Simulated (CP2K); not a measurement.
**GeSiH6O (SMILES [OH][GeH2][SiH3]) at PBE0/TZV2P-MOLOPT-PBE0-GTH (core potential)**

Aim: the energy change on altering one bond length of GeSiH6O at PBE0/TZV2P-MOLOPT-PBE0-GTH (core potential), from 2 runs. 

The results are computed with CP2K 2026.2.

4 further runs of the same task are left out: 2 that didn't finish, 2 set aside as unsound or not needed. Runs told in other sessions of the task aren't counted.

## (1) The system as given

GeSiH6O has 9 atoms, charge 0, and is taken as a singlet. As SMILES, `[OH][GeH2][SiH3]`. The coordinates come from a PBE0-D4/def2-TZVP relaxation. This is one conformer, not always the lowest.

Bond lengths: O1–Ge2 1.791 Å, Ge2–Si3 2.389 Å, O1–H4 0.960 Å, Ge2–H5 1.546 Å, Ge2–H6 1.536 Å, Si3–H7 1.488 Å, Si3–H8 1.488 Å, Si3–H9 1.486 Å. Some angles: O1–Ge2–Si3 109.9°, O1–Ge2–H5 109.2°, O1–Ge2–H6 103.6°, Si3–Ge2–H5 111.3°, Si3–Ge2–H6 113.0°, Ge2–O1–H4 112.4°, Ge2–Si3–H7 110.2°, Ge2–Si3–H8 109.3°, Ge2–Si3–H9 110.4°, H5–Ge2–H6 109.6°.

## (2) A single-point energy at PBE0/TZV2P-MOLOPT-PBE0-GTH (core potential)

File run.inp:

```
&FORCE_EVAL
    METHOD QS
    &DFT
        BASIS_SET_FILE_NAME BASIS_MOLOPT_UZH
        BASIS_SET_FILE_NAME BASIS_ADMM_UZH
        POTENTIAL_FILE_NAME POTENTIAL_UZH
        CHARGE 0
        MULTIPLICITY 1
        &QS
            METHOD GPW
            EPS_DEFAULT 1.0E-10
        &END
        &MGRID
            CUTOFF 400
            REL_CUTOFF 50
            NGRIDS 4
        &END
        &POISSON
            PERIODIC NONE
            POISSON_SOLVER MULTIPOLE
        &END
        &SCF
            SCF_GUESS ATOMIC
            EPS_SCF 1.0E-06
            MAX_SCF 50
            &OT ON
                MINIMIZER DIIS
                PRECONDITIONER FULL_ALL
            &END
            &OUTER_SCF
                EPS_SCF 1.0E-06
                MAX_SCF 5
            &END
        &END
        &XC
            &XC_FUNCTIONAL
                &PBE
                    SCALE_X 0.75
                    SCALE_C 1.0
                &END
            &END
            &HF
                FRACTION 0.25
                &SCREENING
                    EPS_SCHWARZ 1.0E-09
                    SCREEN_ON_INITIAL_P F
                &END
                &INTERACTION_POTENTIAL
                    POTENTIAL_TYPE COULOMB
                &END
                &MEMORY
                    MAX_MEMORY 1050
                &END
            &END
        &END
        &AUXILIARY_DENSITY_MATRIX_METHOD
            ADMM_TYPE ADMMS
            EXCH_CORRECTION_FUNC PBEX
        &END
        &PRINT
            &MOMENTS
                PERIODIC F
                REFERENCE COM
                MAX_MOMENT 1
            &END
            &MO_CUBES
                NLUMO 3
                NHOMO -1
                WRITE_CUBE F
            &END
            &HIRSHFELD OFF
            &END
        &END
    &END
    &SUBSYS
        &CELL
            ABC [angstrom] 11 11.5 11
            PERIODIC NONE
        &END
        &COORD
            O     -1.665400     1.003200    -0.854800
            Ge     0.086300     0.899600    -0.495500
            Si     0.525800    -1.010700     0.870400
            H     -1.973400     0.267900    -1.389000
            H      0.873700     0.832100    -1.824400
            H      0.388100     2.226700     0.215900
            H      1.986000    -1.132800     1.128400
            H      0.060100    -2.236200     0.166300
            H     -0.192800    -0.896100     2.165800
        &END
        &TOPOLOGY
            &CENTER_COORDINATES
            &END
        &END
        &KIND O
            BASIS_SET ORB TZV2P-MOLOPT-PBE0-GTH-q6
            BASIS_SET AUX_FIT admm-tzp-q6
            POTENTIAL GTH-PBE0-q6
        &END
        &KIND Ge
            BASIS_SET ORB TZV2P-MOLOPT-PBE0-GTH-q4
            BASIS_SET AUX_FIT admm-tzp-q4
            POTENTIAL GTH-PBE0-q4
        &END
        &KIND Si
            BASIS_SET ORB TZV2P-MOLOPT-PBE0-GTH-q4
            BASIS_SET AUX_FIT admm-tzp-q4
            POTENTIAL GTH-PBE0-q4
        &END
        &KIND H
            BASIS_SET ORB TZV2P-MOLOPT-PBE0-GTH-q1
            BASIS_SET AUX_FIT admm-tzp-q1
            POTENTIAL GTH-PBE0-q1
        &END
    &END
&END

&GLOBAL
    PROJECT run
    RUN_TYPE ENERGY
    PRINT_LEVEL MEDIUM
&END
```

Started as:

```
$ OMP_NUM_THREADS=1 cp2k.psmp -i run.inp > run.out 2>&1
```

The log of the run:

```text
CP2K| version string:                                       CP2K version 2026.2
[...]
 GLOBAL| Method name                                                        CP2K
[...]
 GLOBAL| Run type                                                         ENERGY
[...]
 DFT| Spin restricted Kohn-Sham (RKS) calculation                            RKS
 DFT| Multiplicity                                                             1
[...]
 DFT| Charge                                                                   0
[...]
 FUNCTIONAL| PBE:
 QS| Method:                                                                 GPW
[...]
 QS| Density cutoff [a.u.]:                                                200.0
[...]
 QS| Relative density cutoff [a.u.]:                                        25.0
[...]
                             - Atoms:                                          9
[...]
                             - Spherical basis functions:                    171
[...]
 Number of electrons:                                                         20
[...]
     1 OT DIIS     0.15E+00    4.3     0.10892140       -25.5321207544 -2.55E+01
[...]
    19 OT DIIS     0.15E+00    3.2     0.00000100       -27.3977468398 -1.43E-10
  *** SCF run converged in    19 steps ***
[...]
  Overlap energy of the core charge distribution:               0.00000099597510
  Self energy of the core charge distribution:                -68.19856474129782
  Core Hamiltonian energy:                                     18.82698287729969
  Hartree energy:                                              29.92770554126960
  Exchange-correlation energy:                                 -6.13015402165623
  Hartree-Fock Exchange energy:                                -1.82371749142959
  Total energy:                                               -27.39774683983926
[...]
                     Mulliken Population Analysis
 #  Atom  Element  Kind  Atomic population                           Net charge
       1     O        1          6.534590                             -0.534590
       2     Ge       2          3.660743                              0.339257
       3     Si       3          3.711731                              0.288269
       4     H        4          0.875457                              0.124543
       5     H        4          1.029485                             -0.029485
       6     H        4          1.022003                             -0.022003
       7     H        4          1.055167                             -0.055167
       8     H        4          1.057399                             -0.057399
       9     H        4          1.053425                             -0.053425
 # Total charge                             20.000000                 -0.000000
[...]
  Dipole moment [Debye]
    X=  0.9572795E+00 Y= -0.1223988E+01 Z= -0.3353851E+00  Total=      1.5896586
[...]
 HOMO - LUMO gap [eV] :    7.355667
 ENERGY| Total FORCE_EVAL ( QS ) energy [hartree]            -27.397746839839257
[...]
```

Run time: 62 s. Hardware: 1 thread of Arm Neoverse V2, shared host; peak memory 1.2 GiB.

## (3) The distorted shape at the same level

File gas.inp:

```
&global
    project gas
    run_type ENERGY
    print_level MEDIUM
&end
&force_eval
    method QS
    &dft
        basis_set_file_name BASIS_MOLOPT_UZH
        basis_set_file_name BASIS_ADMM_UZH
        potential_file_name POTENTIAL_UZH
        charge 0
        multiplicity 1
        &qs
            method GPW
            eps_default 1.0E-10
        &end
        &mgrid
            cutoff 400
            rel_cutoff 50
            ngrids 4
        &end
        &poisson
            periodic NONE
            poisson_solver MULTIPOLE
        &end
        &scf
            scf_guess ATOMIC
            eps_scf 1.0E-06
            max_scf 50
            &ot ON
                minimizer DIIS
                preconditioner FULL_SINGLE_INVERSE
            &end
            &outer_scf
                eps_scf 1.0E-06
                max_scf 5
            &end
        &end
        &xc
            &xc_functional
                &pbe
                    scale_x 0.75
                    scale_c 1.0
                &end
            &end
            &hf
                fraction 0.25
                &screening
                    eps_schwarz 1.0E-09
                    screen_on_initial_p F
                &end
                &interaction_potential
                    potential_type COULOMB
                &end
                &memory
                    max_memory 1050
                &end
            &end
        &end
        &auxiliary_density_matrix_method
            admm_type ADMMS
            exch_correction_func PBEX
        &end
        &print
            &moments
                periodic F
                reference COM
                max_moment 1
            &end
            &mo_cubes
                nlumo 1
                nhomo -1
                write_cube F
            &end
            &hirshfeld OFF
            &end
        &end
    &end
    &subsys
        &cell
            abc [angstrom] 11.3 11.5 11.2
            periodic NONE
        &end
        &coord
            O     -1.295799     1.885562    -0.213759
            Ge     0.455901     1.781962     0.145541
            Si     0.895401    -0.128338     1.511441
            H     -1.973400     0.267900    -1.389000
            H      1.243301     1.714462    -1.183359
            H      0.757701     3.109062     0.856941
            H      2.355601    -0.250438     1.769441
            H      0.429701    -1.353838     0.807341
            H      0.176801    -0.013738     2.806841
        &end
        &topology
            &center_coordinates
            &end
        &end
        &kind O
            basis_set ORB TZV2P-MOLOPT-PBE0-GTH-q6
            basis_set AUX_FIT admm-tzp-q6
            potential GTH-PBE0-q6
        &end
        &kind Ge
            basis_set ORB TZV2P-MOLOPT-PBE0-GTH-q4
            basis_set AUX_FIT admm-tzp-q4
            potential GTH-PBE0-q4
        &end
        &kind Si
            basis_set ORB TZV2P-MOLOPT-PBE0-GTH-q4
            basis_set AUX_FIT admm-tzp-q4
            potential GTH-PBE0-q4
        &end
        &kind H
            basis_set ORB TZV2P-MOLOPT-PBE0-GTH-q1
            basis_set AUX_FIT admm-tzp-q1
            potential GTH-PBE0-q1
        &end
    &end
&end
```

Started as:

```
$ OMP_NUM_THREADS=1 cp2k.psmp gas.inp > gas.out
```

The log of the run, shortened:

```text
CP2K| version string:                                       CP2K version 2026.2
[...]
 GLOBAL| Method name                                                        CP2K
[...]
 GLOBAL| Run type                                                         ENERGY
[...]
 DFT| Spin restricted Kohn-Sham (RKS) calculation                            RKS
 DFT| Multiplicity                                                             1
[...]
 DFT| Charge                                                                   0
[...]
 FUNCTIONAL| PBE:
 QS| Method:                                                                 GPW
[...]
 QS| Density cutoff [a.u.]:                                                200.0
[...]
 QS| Relative density cutoff [a.u.]:                                        25.0
[...]
                             - Atoms:                                          9
[...]
                             - Spherical basis functions:                    171
[...]
 Number of electrons:                                                         20
[...]
     1 OT DIIS     0.80E-01    4.3     0.09013395       -25.4611165918 -2.55E+01
[...]
     7 OT DIIS     0.80E-01    3.1     0.00000062       -27.1944107084 -3.81E-10
  *** SCF run converged in     7 steps ***
[...]
  Overlap energy of the core charge distribution:               0.00000095733454
  Self energy of the core charge distribution:                -68.19856474129782
  Core Hamiltonian energy:                                     18.32188295653711
  Hartree energy:                                              30.38678369933043
  Exchange-correlation energy:                                 -5.95582391540553
  Hartree-Fock Exchange energy:                                -1.74868966492391
  Total energy:                                               -27.19441070842518
[...]
                     Mulliken Population Analysis
 #  Atom  Element  Kind  Atomic population                           Net charge
       1     O        1          6.608237                             -0.608237
       2     Ge       2          3.670237                              0.329763
       3     Si       3          3.715896                              0.284104
[...]
  Dipole moment [Debye]
    X=  0.8679162E+00 Y= -0.1415759E+01 Z= -0.5377354E+00  Total=      1.7455122
[...]
 HOMO - LUMO gap [eV] :    2.623048
 ENERGY| Total FORCE_EVAL ( QS ) energy [hartree]            -27.194410708425185
[...]
```

It took 3 min on 1 thread of Arm Neoverse V2, shared host; peak memory 1.2 GiB.

## (4) Summary of results

Level: PBE0/TZV2P-MOLOPT-PBE0-GTH (core potential).

| quantity | value |
| --- | --- |
| first shape: total energy | -27.39775 Eh |
| first shape: dipole moment | 1.59 D |
| first shape: HOMO energy | -7.75 eV |
| first shape: LUMO energy | -0.40 eV |
| first shape: HOMO–LUMO gap | 7.36 eV |
| distorted shape: total energy | -27.19441 Eh |
| distorted shape: dipole moment | 1.75 D |
| distorted shape: HOMO energy | -7.56 eV |
| distorted shape: LUMO energy | -4.94 eV |
| distorted shape: HOMO–LUMO gap | 2.62 eV |
| energy change with the O1–H4 bond stretched from 0.960 to 2.111 Å | 5.533 eV |

One bond (distorted shape) is far stretched, which a spin-restricted single reference describes badly; a broken-symmetry solution may lie lower. With the O1–H4 bond stretched from 0.960 to 2.111 Å the energy rises by 5.53 eV (128 kcal/mol). A restricted reference can't describe the breaking bond well at this length.
